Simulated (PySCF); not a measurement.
**C7H10O: a tour of settings**

Which settings matter for C7H10O (`C=C1CC/C1=C/CO`)?

The runs use PySCF 2.14.0, with density-fitted response routines of our own; the level of theory stands in each step. All values are computed, except where a source is named. Atoms are numbered from 0 throughout.

## Step 1: Starting geometry

18 atoms, charge 0, multiplicity 1; geometry from: GFN2-xTB.

Bonds of the start (Å): C0–C1 1.32, C1–C2 1.51, C2–C3 1.54, C3–C4 1.51, C4–C5 1.33, C5–C6 1.50, C6–O7 1.41, C4–C1 1.46, C0–H8 1.08, C0–H9 1.08, C2–H10 1.09, C2–H11 1.09, C3–H12 1.09, C3–H13 1.09, C5–H14 1.08, C6–H15 1.10, C6–H16 1.09, O7–H17 0.96.

## Step 2: Indirect couplings: LC-wPBE/STO-3G

What the job is given:

```
{"job": {"kind": "j", "xc": "LC-wPBE", "basis": "STO-3G", "grid": 0, "scf": {"max_cycle": 53}}, "charge": 0, "multiplicity": 1}
C     -0.764102     1.827159    -0.120318
C     -0.898301     0.511288    -0.192197
C     -2.049551    -0.374849    -0.605204
C     -1.148552    -1.600006    -0.343288
C     -0.048523    -0.651941     0.071758
C      1.185939    -0.851883     0.521857
C      2.144679     0.259958     0.849257
O      2.612214     0.928613    -0.305736
H     -1.582391     2.480431    -0.375334
H      0.143124     2.307496     0.203719
H     -2.366134    -0.249444    -1.639539
H     -2.923426    -0.302599     0.040293
H     -1.491587    -2.265802     0.447159
H     -0.917665    -2.193567    -1.226701
H      1.552661    -1.863988     0.619541
H      1.658937     0.977852     1.529348
H      3.037038    -0.132835     1.339309
H      1.846881     1.200434    -0.825579
```

Method: LC-wPBE/STO-3G indirect spin-spin coupling, non-relativistic, gas phase.

Run with:

```console
OMP_NUM_THREADS=1 python probes_run.py task.json out
```

One launch serves the whole session: the jobs run in the order shown.

Standard output:

```text
final grid: 14888 points
cycle   1  E = -343.3200939829  dE =  1.853e+00  |g| = 4.629e-01  |ddm| = 5.526e+00
cycle   2  E = -343.3844526167  dE = -6.436e-02  |g| = 2.428e-01  |ddm| = 9.622e-01
cycle   3  E = -343.4012357376  dE = -1.678e-02  |g| = 3.012e-02  |ddm| = 3.040e-01
cycle   4  E = -343.4016288743  dE = -3.931e-04  |g| = 1.545e-02  |ddm| = 7.134e-02
cycle   5  E = -343.4017005200  dE = -7.165e-05  |g| = 3.333e-03  |ddm| = 2.092e-02
cycle   6  E = -343.4017051381  dE = -4.618e-06  |g| = 8.514e-04  |ddm| = 5.612e-03
cycle   7  E = -343.4017056482  dE = -5.101e-07  |g| = 3.395e-04  |ddm| = 2.304e-03
cycle   8  E = -343.4017056976  dE = -4.938e-08  |g| = 8.676e-05  |ddm| = 6.219e-04
cycle   9  E = -343.4017057016  dE = -4.068e-09  |g| = 1.987e-05  |ddm| = 1.889e-04
cycle  10  E = -343.4017057019  dE = -2.473e-10  |g| = 6.056e-06  |ddm| = 4.436e-05
converged SCF energy = -343.4017057019

Indirect spin-spin couplings (Hz)
  i      j    bonds     total        FC       PSO       DSO        SD
  0 C    1 C    1     62.446    69.670    -7.465     0.242         -
  0 C    2 C    2     -4.091    -3.831    -0.214    -0.046         -
  0 C    3 C    3      4.623     4.709     0.009    -0.095         -
  0 C    4 C    2    -11.824   -11.776    -0.020    -0.028         -
  0 C    5 C    3     10.244    10.313    -0.043    -0.027         -
  0 C    6 C    4     -2.117    -2.116    -0.024     0.023         -
  0 C    7 O    5      0.630     0.608     0.036    -0.013         -
  0 C    8 H    1    133.304   132.984    -0.492     0.812         -
  0 C    9 H    1    133.476   133.108    -0.515     0.883         -
  0 C   10 H    3      7.102     7.465    -0.189    -0.174         -
  0 C   11 H    3      7.192     7.559    -0.187    -0.180         -
  0 C   12 H    4     -3.507    -3.160     0.027    -0.374         -
  0 C   13 H    4     -3.784    -3.444     0.028    -0.367         -
  0 C   14 H    4     -5.887    -5.536     0.007    -0.358         -
  0 C   15 H    5      2.949     2.813    -0.131     0.267         -
  0 C   17 H    6     -0.331    -0.793    -0.086     0.548         -
  1 C    2 C    1     30.414    30.568    -0.421     0.267         -
  1 C    3 C    2     -6.949    -6.874    -0.140     0.066         -
  1 C    4 C    1     43.168    44.306    -1.471     0.333         -
  1 C    5 C    2    -11.770   -11.777     0.021    -0.013         -
  1 C    6 C    3      3.548     3.545    -0.027     0.030         -
  1 C    7 O    4     -0.500    -0.477    -0.010    -0.012         -
  1 C    8 H    2    -12.583   -10.670    -1.588    -0.325         -
  1 C    9 H    2    -11.910   -10.037    -1.564    -0.309         -
  1 C   10 H    2    -10.856   -10.914     0.122    -0.064         -
  1 C   11 H    2    -10.942   -11.006     0.126    -0.062         -
  1 C   12 H    3      6.535     6.829     0.008    -0.301         -
  1 C   13 H    3      6.513     6.793     0.006    -0.286         -
  1 C   14 H    3     12.500    12.853     0.039    -0.392         -
  1 C   15 H    4     -3.204    -3.271    -0.154     0.222         -
  1 C   16 H    4     -0.872    -0.619     0.021    -0.274         -
  1 C   17 H    5      0.722     0.337    -0.145     0.530         -
  2 C    3 C    1     25.437    24.899     0.322     0.216         -
  2 C    4 C    2     -6.937    -6.867    -0.139     0.069         -
  2 C    5 C    3      4.530     4.602     0.009    -0.082         -
  2 C    6 C    4     -0.592    -0.543     0.003    -0.052         -
  2 C    8 H    3      5.119     5.203    -0.068    -0.016         -
  2 C    9 H    3      7.656     8.108    -0.016    -0.435         -
  2 C   10 H    1    111.003   110.328    -0.292     0.966         -
  2 C   11 H    1    111.104   110.429    -0.291     0.966         -
  2 C   12 H    2     -4.955    -4.913     0.143    -0.185         -
  2 C   13 H    2     -5.071    -5.035     0.142    -0.178         -
  2 C   14 H    4     -1.506    -1.240     0.053    -0.318         -
  2 C   15 H    5      0.457     0.597     0.023    -0.162         -
  3 C    4 C    1     30.879    31.029    -0.424     0.273         -
  3 C    5 C    2     -4.151    -3.919    -0.207    -0.025         -
  3 C    6 C    3      2.799     2.843     0.009    -0.053         -
  3 C    7 O    4     -0.227    -0.252     0.003     0.022         -
  3 C    8 H    4     -1.563    -1.281     0.053    -0.335         -
  3 C    9 H    4     -1.706    -1.407     0.042    -0.341         -
  3 C   10 H    2     -4.966    -4.925     0.141    -0.182         -
  3 C   11 H    2     -5.026    -4.987     0.143    -0.181         -
  3 C   12 H    1    111.424   110.747    -0.295     0.972         -
  3 C   13 H    1    111.038   110.356    -0.293     0.975         -
  3 C   14 H    3      5.024     5.067    -0.075     0.032         -
  3 C   15 H    4     -1.512    -1.333     0.029    -0.208         -
  3 C   16 H    4     -0.183     0.034     0.041    -0.258         -
  3 C   17 H    5      0.211     0.229     0.008    -0.026         -
  4 C    5 C    1     62.525    69.646    -7.412     0.291         -
  4 C    6 C    2     -4.540    -4.453    -0.110     0.023         -
  4 C    7 O    3      0.856     0.833     0.031    -0.008         -
  4 C    8 H    3     12.585    12.962     0.021    -0.397         -
  4 C    9 H    3      9.178     9.271    -0.111     0.018         -
  4 C   10 H    3      6.388     6.674     0.004    -0.291         -
  4 C   11 H    3      6.334     6.609     0.006    -0.280         -
  4 C   12 H    2    -11.225   -11.292     0.114    -0.048         -
  4 C   13 H    2    -11.509   -11.587     0.119    -0.041         -
  4 C   14 H    2    -11.854   -10.055    -1.581    -0.219         -
  4 C   15 H    3      5.872     6.034    -0.274     0.111         -
  4 C   16 H    3      4.029     4.410    -0.001    -0.379         -
  4 C   17 H    4     -0.383    -0.673    -0.151     0.441         -
  5 C    6 C    1     33.303    34.062    -1.021     0.262         -
  5 C    7 O    2     -0.692    -1.180     0.499    -0.011         -
  5 C    8 H    4     -6.062    -5.730    -0.001    -0.330         -
  5 C    9 H    4     -5.347    -5.252    -0.138     0.042         -
  5 C   10 H    4     -3.405    -3.092     0.026    -0.338         -
  5 C   11 H    4     -3.536    -3.234     0.024    -0.327         -
  5 C   12 H    3      7.544     7.839    -0.194    -0.101         -
  5 C   13 H    3      7.758     8.061    -0.190    -0.114         -
  5 C   14 H    1    133.900   133.452    -0.637     1.085         -
  5 C   15 H    2     -7.778    -7.708    -0.058    -0.012         -
  5 C   16 H    2     -5.010    -4.845    -0.106    -0.059         -
  5 C   17 H    3      1.319     1.296    -0.133     0.156         -
  6 C    7 O    1     18.903    18.072     0.971    -0.140         -
  6 C    8 H    5      1.003     1.201     0.018    -0.217         -
  6 C    9 H    5      1.211     0.974    -0.088     0.325         -
  6 C   10 H    5      0.561     0.750     0.033    -0.222         -
  6 C   11 H    5      0.612     0.783     0.035    -0.206         -
  6 C   12 H    4     -2.043    -1.874     0.026    -0.194         -
  6 C   13 H    4     -1.990    -1.812     0.025    -0.203         -
  6 C   14 H    2     -2.395    -2.095    -0.140    -0.160         -
  6 C   15 H    1    109.961   109.059    -0.225     1.126         -
  6 C   16 H    1    113.218   112.336    -0.186     1.067         -
  6 C   17 H    2     -4.373    -3.823    -0.146    -0.404         -
  7 O    9 H    6     -0.582    -0.440     0.035    -0.177         -
  7 O   12 H    5      0.483     0.385    -0.026     0.123         -
  7 O   13 H    5      0.471     0.425    -0.007     0.053         -
  7 O   14 H    3      0.930     0.717     0.063     0.149         -
  7 O   15 H    2     -2.756    -2.463    -0.388     0.096         -
  7 O   16 H    2     -9.492    -9.141    -0.426     0.074         -
  7 O   17 H    1     16.300    21.105    -3.975    -0.831         -
  8 H    9 H    2     -9.296    -6.857     0.650    -3.089         -
  8 H   10 H    4     -4.016    -3.951    -0.131     0.066         -
  8 H   11 H    4     -4.121    -4.039    -0.127     0.046         -
  8 H   12 H    5      1.006     2.032     0.232    -1.259         -
  8 H   13 H    5      1.072     2.087     0.230    -1.246         -
  8 H   14 H    5      2.259     3.494     0.223    -1.458         -
  8 H   15 H    6     -2.170    -1.662     0.048    -0.555         -
  8 H   16 H    6     -1.277    -0.237     0.208    -1.247         -
  9 H   10 H    4     -5.746    -4.425     0.178    -1.500         -
  9 H   11 H    4     -5.750    -4.431     0.176    -1.495         -
  9 H   12 H    5      0.919     1.969     0.222    -1.272         -
  9 H   13 H    5      1.010     2.053     0.220    -1.263         -
  9 H   14 H    5      2.047     3.069     0.168    -1.190         -
  9 H   15 H    6      0.555    -1.580    -0.535     2.670         -
  9 H   16 H    6     -0.846    -0.230     0.134    -0.750         -
  9 H   17 H    7      3.217     0.243    -0.590     3.564         -
 10 H   11 H    2    -17.056   -15.351     0.499    -2.204         -
 10 H   12 H    3      3.805     5.551     0.450    -2.196         -
 10 H   13 H    3      7.181     7.167    -0.112     0.126         -
 10 H   14 H    5      0.898     1.886     0.229    -1.218         -
 10 H   15 H    6     -1.742    -1.029     0.192    -0.905         -
 10 H   16 H    6     -1.001    -0.128     0.214    -1.087         -
 10 H   17 H    7      0.334     0.096    -0.023     0.261         -
 11 H   12 H    3      7.084     7.087    -0.108     0.106         -
 11 H   13 H    3      4.048     5.813     0.459    -2.224         -
 11 H   14 H    5      0.995     1.964     0.225    -1.194         -
 11 H   15 H    6     -1.412    -1.017     0.084    -0.480         -
 11 H   16 H    6     -0.914    -0.117     0.196    -0.992         -
 11 H   17 H    7     -0.309     0.078     0.183    -0.570         -
 12 H   13 H    2    -17.156   -15.466     0.493    -2.182         -
 12 H   14 H    4     -3.901    -3.978    -0.168     0.245         -
 12 H   15 H    5      1.839     2.352     0.102    -0.616         -
 12 H   16 H    5     -0.355     0.271     0.141    -0.768         -
 12 H   17 H    6     -0.902    -0.330     0.217    -0.788         -
 13 H   14 H    4     -4.197    -4.233    -0.157     0.193         -
 13 H   15 H    5      1.400     2.286     0.232    -1.118         -
 13 H   16 H    5     -0.461     0.258     0.165    -0.885         -
 13 H   17 H    6     -0.262    -0.347    -0.008     0.094         -
 14 H   15 H    3      6.717     8.466     0.404    -2.153         -
 14 H   16 H    3      5.352     5.184    -0.119     0.287         -
 14 H   17 H    4     -1.837    -0.575     0.264    -1.526         -
 15 H   16 H    2    -13.099   -11.680     0.446    -1.865         -
 15 H   17 H    3     -0.115     0.405     0.312    -0.832         -
 16 H   17 H    3      9.892    13.480     0.737    -4.324         -
```

Run time: 7 s. Hardware: 1 thread of Arm Neoverse V2, shared host; peak memory 0.41 GiB.

A normal end doesn't make this result sound: the state lies near a triplet instability (lowest triplet Hessian root 0.040 Eh), which can inflate the couplings, so they are set aside; grid level 0 is too coarse; the basis STO-3G is minimal.

## Step 3: NMR shieldings: CAM-B3LYP/pcSseg-1

Settings changed since step 2:

```diff
@@ -1,2 +1,2 @@
-{"job": {"kind": "j", "xc": "LC-wPBE", "basis": "STO-3G", "grid": 0, "scf": {"max_cycle": 53}}, "charge": 0, "multiplicity": 1}
+{"job": {"kind": "nmr", "xc": "CAM-B3LYP", "basis": "pcSseg-1", "pop": true}, "charge": 0, "multiplicity": 1}
 C     -0.764102     1.827159    -0.120318
```

Method: GIAO CAM-B3LYP/pcSseg-1 NMR shielding, non-relativistic, gas phase.

Standard output:

```text
coarse grid: 14888 points
cycle   1  E = -347.5178348899  dE =  1.436e+00  |g| = 6.586e-01  |ddm| = 4.064e+00
cycle   2  E = -347.5060054086  dE =  1.183e-02  |g| = 7.620e-01  |ddm| = 1.235e+00
cycle   3  E = -347.6032570054  dE = -9.725e-02  |g| = 6.698e-02  |ddm| = 6.933e-01
cycle   4  E = -347.6041143210  dE = -8.573e-04  |g| = 2.488e-02  |ddm| = 7.928e-02
cycle   5  E = -347.6042751471  dE = -1.608e-04  |g| = 5.435e-03  |ddm| = 3.236e-02
cycle   6  E = -347.6042819427  dE = -6.796e-06  |g| = 2.099e-03  |ddm| = 7.681e-03
final grid: 143384 points
cycle   7  E = -347.6831348688  dE = -3.830e-05  |g| = 5.185e-03  |ddm| = 2.512e-02
cycle   8  E = -347.6831332872  dE =  1.582e-06  |g| = 5.903e-03  |ddm| = 1.086e-02
cycle   9  E = -347.6831417024  dE = -8.415e-06  |g| = 8.533e-04  |ddm| = 5.456e-03
cycle  10  E = -347.6831418629  dE = -1.605e-07  |g| = 1.680e-04  |ddm| = 7.223e-04
cycle  11  E = -347.6831418694  dE = -6.443e-09  |g| = 7.238e-05  |ddm| = 2.270e-04
cycle  12  E = -347.6831418706  dE = -1.220e-09  |g| = 1.305e-05  |ddm| = 6.975e-05
cycle  13  E = -347.6831418706  dE = -5.309e-11  |g| = 3.622e-06  |ddm| = 2.126e-05
converged SCF energy = -347.6831418706

GIAO shielding tensors (ppm)
atom      isotropic    diamagn.    paramagn.     s11        s22        s33       span
  0 C       68.949     257.322    -188.373    -34.439     76.297    164.989    199.428
  1 C       26.547     258.825    -232.278    -88.317     31.394    136.565    224.882
  2 C      157.046     253.572     -96.527    149.021    149.840    172.276     23.254
  3 C      157.888     251.485     -93.597    150.130    150.927    172.607     22.477
  4 C       32.110     257.831    -225.721    -77.251     40.834    132.747    209.998
  5 C       47.046     257.185    -210.139    -60.444     51.717    149.864    210.309
  6 C      122.459     245.062    -122.603     95.964    110.430    160.983     65.019
  7 O      302.975     392.587     -89.611    252.990    290.272    365.665    112.675
  8 H       26.514      29.548      -3.034     24.042     25.456     30.045      6.003
  9 H       26.335      33.570      -7.234     24.242     24.826     29.938      5.697
 10 H       29.119      29.883      -0.764     25.891     27.573     33.894      8.003
 11 H       29.110      29.725      -0.615     25.767     27.591     33.974      8.207
 12 H       29.156      29.924      -0.768     25.817     27.594     34.056      8.239
 13 H       29.108      30.126      -1.018     25.842     27.560     33.921      8.079
 14 H       25.576      32.719      -7.144     23.198     24.635     28.895      5.697
 15 H       27.033      31.803      -4.771     24.212     26.133     30.753      6.541
 16 H       27.679      28.751      -1.072     23.677     26.804     32.555      8.878
 17 H       30.838      35.369      -4.530     21.197     29.753     41.566     20.368
```

Run time: 31 s. Hardware: 1 thread of Arm Neoverse V2, shared host; peak memory 0.95 GiB.

Shifts follow as δ = σ(reference) − σ, with reference shieldings (ppm) from runs at the same level and on the same kind of geometry: ¹H TMS 31.78, ¹³C TMS 185.1, ¹⁷O H2O 340.2. The references are single molecules in the gas phase, so shifts against H2O, NH3, PH3, H3PO4 or CFCl3 are not on the usual liquid scales and can be off by tens of ppm. Atoms listed in one row are averaged.

```tsv
atoms	environment	σ (ppm)	δ (ppm)
C1	fully substituted alkene carbon	26.5	158.5
C4	fully substituted alkene carbon	32.1	153.0
C5	alkene CH	47.0	138.1
C0	terminal =CH2 carbon	68.9	116.1
C6	allylic sp3 CH2 bonded to O	122.5	62.6
C2	allylic sp3 CH2	157.0	28.1
C3	allylic sp3 CH2	157.9	27.2
H14	hydrogen on an alkene CH	25.58	6.20
H9	hydrogen on a terminal =CH2 carbon	26.34	5.44
H8	hydrogen on a terminal =CH2 carbon	26.51	5.26
H15, H16	hydrogen on an allylic sp3 CH2 bonded to O	27.36	4.42
H10, H11	hydrogen on an allylic sp3 CH2	29.11	2.66
H12, H13	hydrogen on an allylic sp3 CH2	29.13	2.65
H17	hydrogen on an alcohol oxygen	30.84	0.94
O7	alcohol oxygen	303.0	37.2
```

Charges from the same density, by scheme (e):

```tsv
atoms	Mulliken	IAO	Hirshfeld	ESP fit
C0	0.01	-0.33	-0.11	-0.63
C1	-0.38	0.01	0.01	0.28
C2	-0.07	-0.27	-0.07	-0.17
C3	-0.06	-0.26	-0.07	-0.18
C4	-0.23	0.00	0.00	0.04
C5	-0.10	-0.17	-0.05	-0.35
C6	0.16	-0.04	0.00	0.24
O7	-0.45	-0.55	-0.24	-0.61
```

Mayer bond orders: C0–C1 2.02, C1–C2 1.06, C2–C3 1.09, C3–C4 1.09, C4–C5 1.85, C5–C6 1.06, C6–O7 0.97, C4–C1 1.00.

Ring of atoms C1, C2, C3, C4: NICS(0) 4.7, NICS(1) -1.0, NICS(1)zz 1.7 ppm (means of both faces).

## Step 4: Ultraviolet spectrum: PBE0/def2-SVPD in chloroform

Settings changed since step 3:

```diff
@@ -1,2 +1,2 @@
-{"job": {"kind": "nmr", "xc": "CAM-B3LYP", "basis": "pcSseg-1", "pop": true}, "charge": 0, "multiplicity": 1}
+{"job": {"kind": "uv", "xc": "PBE0", "basis": "def2-SVPD", "solvent": "chloroform", "nstates": 6, "ntriplets": 0, "tda": true}, "charge": 0, "multiplicity": 1}
 C     -0.764102     1.827159    -0.120318
```

Level: TDA PBE0/def2-SVPD, vertical, IEF-PCM chloroform (non-equilibrium linear response), core orbitals frozen in the response.

Standard output:

```text
coarse grid: 14888 points
cycle   1  E = -347.1352834394  dE =  1.107e+00  |g| = 6.060e-01  |ddm| = 1.091e+01
cycle   2  E = -347.0785201023  dE =  5.676e-02  |g| = 8.345e-01  |ddm| = 2.682e+00
cycle   3  E = -347.2128744965  dE = -1.344e-01  |g| = 9.516e-02  |ddm| = 1.150e+00
cycle   4  E = -347.2147336041  dE = -1.859e-03  |g| = 2.680e-02  |ddm| = 2.597e-01
cycle   5  E = -347.2149193377  dE = -1.857e-04  |g| = 4.692e-03  |ddm| = 1.013e-01
cycle   6  E = -347.2149234023  dE = -4.065e-06  |g| = 2.125e-03  |ddm| = 2.303e-02
final grid: 143384 points
cycle   7  E = -347.2733645745  dE = -5.379e-05  |g| = 1.081e-02  |ddm| = 2.984e-01
cycle   8  E = -347.2733369487  dE =  2.763e-05  |g| = 1.549e-02  |ddm| = 6.721e-02
cycle   9  E = -347.2733925895  dE = -5.564e-05  |g| = 2.106e-03  |ddm| = 3.721e-02
cycle  10  E = -347.2733936565  dE = -1.067e-06  |g| = 2.891e-04  |ddm| = 4.666e-03
cycle  11  E = -347.2733936679  dE = -1.148e-08  |g| = 1.968e-04  |ddm| = 1.069e-03
cycle  12  E = -347.2733936764  dE = -8.438e-09  |g| = 2.322e-05  |ddm| = 5.195e-04
cycle  13  E = -347.2733936765  dE = -1.114e-10  |g| = 8.348e-06  |ddm| = 1.051e-04
converged SCF energy = -347.2733936765

Static polarisability (au): isotropic 111.557, principal 79.359 120.447 134.864

Singlet excitations
state   eV       nm        f      main configurations
  1   5.1087    242.7   0.37256   H->L 0.90
  2   5.3816    230.4   0.03622   H-1->L 0.94
  3   6.2832    197.3   0.01224   H-3->L 0.73, H-2->L 0.22
  4   6.3676    194.7   0.02340   H->L+1 0.86
  5   6.5002    190.7   0.04247   H-4->L 0.57, H-2->L 0.26
  6   6.6454    186.6   0.06929   H-4->L 0.35, H-2->L 0.30, H-3->L 0.14
```

Wall time 32 s (1 thread of Arm Neoverse V2, shared host); peak memory 1.1 GiB.

Frontier orbitals and where they lie:

```tsv
orbital	eV	atoms
HOMO−3	-9.16	C2 19 %, C4 14 %, C1 14 %
HOMO−2	-8.63	C1 22 %, C4 18 %, C0 15 %
HOMO−1	-7.95	O7 56 %, C6 15 %, H15 9 %
HOMO	-6.67	C5 24 %, C0 23 %, C4 17 %
LUMO	-1.29	C0 20 %, C5 20 %, C1 15 %
LUMO+1	0.84	C0 17 %, O7 12 %, C6 10 %
LUMO+2	1.32	C3 20 %, H13 12 %, H12 11 %
```

With each of the 6 states as a Gaussian band of 0.4 eV half-width at 1/e, the curve within the window shown has maxima at 242 nm (ε 16,000), 190 nm (ε 5,400) L/(mol cm). Beyond the last state computed it falls off for lack of states. The curve at chosen wavelengths:

```
 nm  ε (L/mol/cm)
179          2246
183          3856
187          5104
191          5412
194          4987
198          3872
202          2631
206          1690
210          1287
214          1563
217          2286
221          3997
225          6502
229          9509
233         12482
237         14795
240         15785
244         15924
248         14796
252         12752
256         10259
260          7752
263          6050
267          4151
271          2714
275          1699
```

Further results of this job:

```tsv
property	computed
dipole moment (D)	2.67
polarisability (Å³)	16.53
HOMO–LUMO gap (eV)	5.38
−ε(HOMO) (eV)	6.67
```

(Part 1 of 2 ends here.)
